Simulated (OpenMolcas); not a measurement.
**SiH2Br2 (dibromosilane), step by step**

Wanted: a single-point energy (singlet SiH2Br2, HF/6-31G**), then a single-point energy (singlet SiH2Br2, CASSCF(10,10)/6-31G**), then a single-point energy (singlet SiH2Br2, CASPT2(10,10)/6-31G**), then a single-point energy (triplet SiH2Br2, CASPT2(10,10)/6-31G**) of Br2H2Si. 

The results are computed with OpenMolcas 26.06.

## (1) The system as given

SiH2Br2 has 5 atoms, charge 0, and is taken as a singlet. As SMILES, `Br[SiH2]Br`. Geometry: relaxed at PBE0-D4/def2-TZVP.

Bond lengths: Br1–Si2 2.207 Å, Si2–Br3 2.207 Å, Si2–H4 1.476 Å, Si2–H5 1.476 Å. Angles: Br1–Si2–Br3 110.8°, Br1–Si2–H4 108.4°, Br1–Si2–H5 108.4°, Br3–Si2–H4 108.4°, Br3–Si2–H5 108.4°, H4–Si2–H5 112.5°.

## (2) The energy at HF/6-31G(d,p) (RICD fitting, Cartesian functions) (run 1)

step1.input reads:

```
&GATEWAY
  Coord
  5
  angstrom
  Br      -1.672690      -1.239290       0.362310
  Si       0.158230      -0.046290       0.054680
  Br      -0.295570       1.814160      -1.042010
  H        1.103430      -0.843230      -0.751710
  H        0.706590       0.314640       1.376730
  Basis=6-31G**
  Group=NoSym
  RICD

&SEWARD

&SCF
  PrOrbitals=1 1
```

The run is started by

```bash
$ export MOLCAS_MEM=1860
$ pymolcas step1.input > step1.log
```

What it wrote:

```text
--- Start Module: gateway ---
[...]
--- Stop Module: gateway /rc=_RC_ALL_IS_WELL_ ---
[...]
--- Start Module: seward ---
[...]
      Basis functions           99
--- Stop Module: seward /rc=_RC_ALL_IS_WELL_ ---
[...]
--- Start Module: scf ---
[...]
       Convergence after  10 Iterations
[...]
::    Total SCF energy                              -5434.3841888593
[...]
      Total spin, S                                     0.0000000000
[...]
      Total electronic charge=   86.000000
      Total            charge=   -0.000000
[...]
      Dipole Moment (debye):
      Origin of the operator (angstrom)=   -0.7937    0.2318   -0.2741
                   X=  1.5546E+00               Y= -4.5462E-01               Z=  5.3715E-01           Total=  1.7065E+00
      Quadrupole Moment (debye*angstrom):
[...]
--- Stop Module: scf /rc=_RC_ALL_IS_WELL_ ---
[...]
```

Wall time 6 s (1 thread of Arm Neoverse V2, shared host); peak memory 0.11 GiB.

## (3) A single-point energy at CASSCF(10,10)/6-31G(d,p) (RICD fitting, Cartesian functions) (run 2)

step2.input reads:

```
>>> EXPORT MOLCAS_PRINT=2
&GATEWAY
Coord
5
angstrom
Br      -1.672690      -1.239290       0.362310
Si       0.158230      -0.046290       0.054680
Br      -0.295570       1.814160      -1.042010
H        1.103430      -0.843230      -0.751710
H        0.706590       0.314640       1.376730
Basis = 6-31G**
Group = NoSym
RICD
&SEWARD
&RASSCF
FileOrb = $CurrDir/step1.ScfOrb
Spin = 1
Nactel = 10 0 0
Inactive = 38
Ras2 = 10
OrbListing = Nothing
```

The run is started by

```bash
$ export MOLCAS_MEM=1860
$ pymolcas step2.input > step2.log
```

What it wrote:

```text
--- Start Module: gateway ---
[...]
--- Stop Module: gateway /rc=_RC_ALL_IS_WELL_ ---
[...]
--- Start Module: seward ---
[...]
      Basis functions           99
--- Stop Module: seward /rc=_RC_ALL_IS_WELL_ ---
[...]
--- Start Module: rasscf ---
[...]
      Number of active orbitals                 10
[...]
      Spin quantum number                      0.0
[...]
      Active orbitals                           10
[...]
      Number of CSFs                         19404
[...]
      Number of root(s) required                 1
[...]
 ###    WARNING: Large orbital rotation.                                     ###
 ###############################################################################
      Molecular orbital  47 of symmetry 1 MO space 2  weight is    0.492648
[...]
      Convergence after 64 iterations
[...]
      printout of CI-coefficients larger than  0.05 for root  1
      energy=   -5434.457204
      conf/sym  1111111111     Coeff  Weight
             1  2222200000   0.97840 0.95726
           237  0222220000  -0.06220 0.00387
      Natural orbitals and occupation numbers for root  1
      sym 1:   1.971053   1.981029   1.997676   1.981588   1.981565   0.026443   0.019340   0.015366   0.013623   0.012317
      ************************************************************************************************************************
      *                                                    Final results                                                     *
[...]
::    RASSCF root number  1 Total energy:  -5434.45720356
[...]
      Total electronic charge=   86.000000
      Total            charge=   -0.000000
[...]
      Dipole Moment (debye):
      Origin of the operator (angstrom)=   -0.7937    0.2318   -0.2741
                   X=  1.4314E+00               Y= -4.1029E-01               Z=  4.9009E-01           Total=  1.5676E+00
      Quadrupole Moment (debye*angstrom):
[...]
--- Stop Module: rasscf /rc=_RC_ALL_IS_WELL_ ---
[...]
```

Run time: 31 s. Hardware: 1 thread of Arm Neoverse V2, shared host; peak memory 0.11 GiB.

## (4) A single-point energy at CASPT2(10,10)/6-31G(d,p) (RICD fitting, Cartesian functions, ipea shift 0.25 Eh, pt2 variant SS) (run 3)

step3.inp reads:

```
&GATEWAY
Coord
5
angstrom
Br      -1.672690      -1.239290       0.362310
Si       0.158230      -0.046290       0.054680
Br      -0.295570       1.814160      -1.042010
H        1.103430      -0.843230      -0.751710
H        0.706590       0.314640       1.376730
Basis
6-31G**
Group
NoSym
RICD
&SEWARD
&RASSCF
FileOrb
$CurrDir/step2.RasOrb
Spin
1
Nactel
10 0 0
Inactive
38
Ras2
10
OrbListing
Nothing
&CASPT2
Imaginary
0.2
```

The run is started by

```bash
$ export MOLCAS_MEM=1860
$ pymolcas step3.inp > step3.log
```

What it wrote:

```text
--- Start Module: gateway ---
[...]
--- Stop Module: gateway /rc=_RC_ALL_IS_WELL_ ---
[...]
      Basis functions           99
[...]
--- Start Module: rasscf ---
[...]
      Number of active orbitals                 10
[...]
      Spin quantum number                      0.0
[...]
      Active orbitals                           10
[...]
      Number of CSFs                         19404
[...]
      Number of root(s) required                 1
[...]
      Convergence after  6 iterations
[...]
      printout of CI-coefficients larger than  0.05 for root  1
      energy=   -5434.457204
      conf/sym  1111111111     Coeff  Weight
             1  2222200000  -0.97840 0.95726
           237  0222220000   0.06221 0.00387
      Natural orbitals and occupation numbers for root  1
      sym 1:   1.971052   1.981030   1.997676   1.981587   1.981566   0.026445   0.019339   0.015366   0.013621   0.012317
      ************************************************************************************************************************
      *                                                    Final results                                                     *
[...]
::    RASSCF root number  1 Total energy:  -5434.45720357
[...]
      Total electronic charge=   86.000000
      Total            charge=   -0.000000
[...]
      Dipole Moment (debye):
      Origin of the operator (angstrom)=   -0.7937    0.2318   -0.2741
                   X=  1.4314E+00               Y= -4.1024E-01               Z=  4.9009E-01           Total=  1.5676E+00
      Quadrupole Moment (debye*angstrom):
[...]
--- Stop Module: rasscf /rc=_RC_ALL_IS_WELL_ ---
[...]
--- Start Module: caspt2 ---
[...]
      E2 (Variational):          -0.2568708093
      Total energy:           -5434.7140743764
[...]
      Reference weight:           0.90578
[...]
::    CASPT2 Root  1     Total energy:  -5434.71407438
[...]
--- Stop Module: caspt2 /rc=_RC_ALL_IS_WELL_ ---
[...]
```

Run time: 17 s. Hardware: 1 thread of Arm Neoverse V2, shared host; peak memory 0.11 GiB.

## (5) The triplet: the energy at CASPT2(10,10)/6-31G(d,p) (RICD fitting, Cartesian functions, ipea shift 0.25 Eh, pt2 variant SS) (run 4)

step4.inp reads:

```
&gateway
coord
5
angstrom
Br      -1.672690      -1.239290       0.362310
Si       0.158230      -0.046290       0.054680
Br      -0.295570       1.814160      -1.042010
H        1.103430      -0.843230      -0.751710
H        0.706590       0.314640       1.376730
basis=6-31G**
group=NoSym
ricd
&seward
&rasscf
fileorb=$CurrDir/step2.RasOrb
spin=3
nactel=10 0 0
inactive=38
ras2=10
orblisting=Nothing
&caspt2
imaginary=0.2
```

The run is started by

```bash
$ export MOLCAS_MEM=1860
$ pymolcas step4.inp > step4.log
```

What it wrote:

```text
--- Start Module: gateway ---

                                              &GATEWAY

                       available to each process: 1.9 GB of memory, 1 thread

++    Symmetry information:
      ---------------------

                    Character Table for C1

                             E
                    a        1  x, y, xy, Rz, z, xz, Ry, yz, Rx, I
--

++    Basis set information:
      ----------------------

      Basis set label: BR.6-31G**.........

      Electronic valence basis set:
      ------------------
      Associated Effective Charge  35.000000 au
      Associated Actual Charge     35.000000 au
      Nuclear Model: Point charge

      Shell  nPrim  nBasis  Cartesian Spherical Contaminant
         s      22       5        X
         p      16       4        X
         d       5       3        X

      Basis set label: SI.6-31G**.........

      Electronic valence basis set:
      ------------------
      Associated Effective Charge  14.000000 au
      Associated Actual Charge     14.000000 au
      Nuclear Model: Point charge

      Shell  nPrim  nBasis  Cartesian Spherical Contaminant
[... 129 lines left out ...]
      Nuclear repulsion energy =  448.27926271
[... 78 lines left out ...]
      No convergence after200 iterations
[... 10 lines left out ...]
      printout of CI-coefficients larger than  0.05 for root  1
[... 1 line left out ...]
      conf/sym  1111111111     Coeff  Weight
[... 6 lines left out ...]
      *                                                    Final results                                                     *
[... 6 lines left out ...]
      RASSCF energy for state  1                  -5434.19126256
[... 12 lines left out ...]
::    RASSCF root number  1 Total energy:  -5434.19126256
[... 29 lines left out ...]
      Dipole Moment (debye):
[... 11 lines left out ...]
      Mulliken spin population analysis for root number:  1
      ---------------------------------------------------

++    Molecular charges:
      ------------------

      Mulliken spin population per centre
      ---------------------------

                BR1     SI2     BR3     H4      H5
      Total    0.0889  0.8538  1.0317  0.0128  0.0128

      Total electronic spin=    2.000000
--

      Average orbitals are written to the RASORB file
      Natural orbitals for root   1 are written to the RASORB.1 file
      Spin density orbitals for root   1 are written to the SPDORB.1 file

--- Stop Module: rasscf /rc=_RC_NOT_CONVERGED_ ---
--- Module rasscf spent 1 minute 58 seconds ---

.#######################.
.# Convergence problem #.
.#######################.

    Timing: Wall=122.33 User=110.87 System=11.02
```

Run time: 2 min. Hardware: 1 thread of Arm Neoverse V2, shared host; peak memory 0.11 GiB.

The iterations ended before the threshold was met.

## (6) The series

| run | level | active rule | inactive | partner | energy (Eh) | dipole moment (D) of the reference | wall time |
| --- | --- | --- | --- | --- | --- | --- | --- |
| 1 | HF/6-31G** (RICD fitting, Cartesian functions) | – | – | base | -5434.384189 | 1.71 | 6 s |
| 2 | CASSCF(10,10)/6-31G** (RICD fitting, Cartesian functions) | frontier window | 38 | base | -5434.457204 | 1.57 | 31 s |
| 3 | CASPT2(10,10)/6-31G** (RICD fitting, Cartesian functions, ipea shift 0.25 Eh, pt2 variant SS) | frontier window | 38 | base | -5434.714074 | 1.57 | 17 s |
| 4 | CASPT2(10,10)/6-31G** (RICD fitting, Cartesian functions, ipea shift 0.25 Eh, pt2 variant SS) | frontier window | 38 | triplet | not converged | – | 2 min |

## (7) Results

```
                                                    quantity           value
                  run 3, CASPT2(10,10)/6-31G**: total energy  -5434.71407 Eh
run 3, CASPT2(10,10)/6-31G**: dipole moment (CASSCF density)          1.57 D
```

In words: Below the HF energy at the same shape and in the same basis (6-31G**): CASSCF(10,10) -73.0 mEh; CASPT2(10,10) -329.9 mEh. Active-space methods hold only the correlation inside their space unless a perturbation or CI step follows. All runs together took 2.9 min, the longest 2 min. 1 of the 4 runs did not end normally.
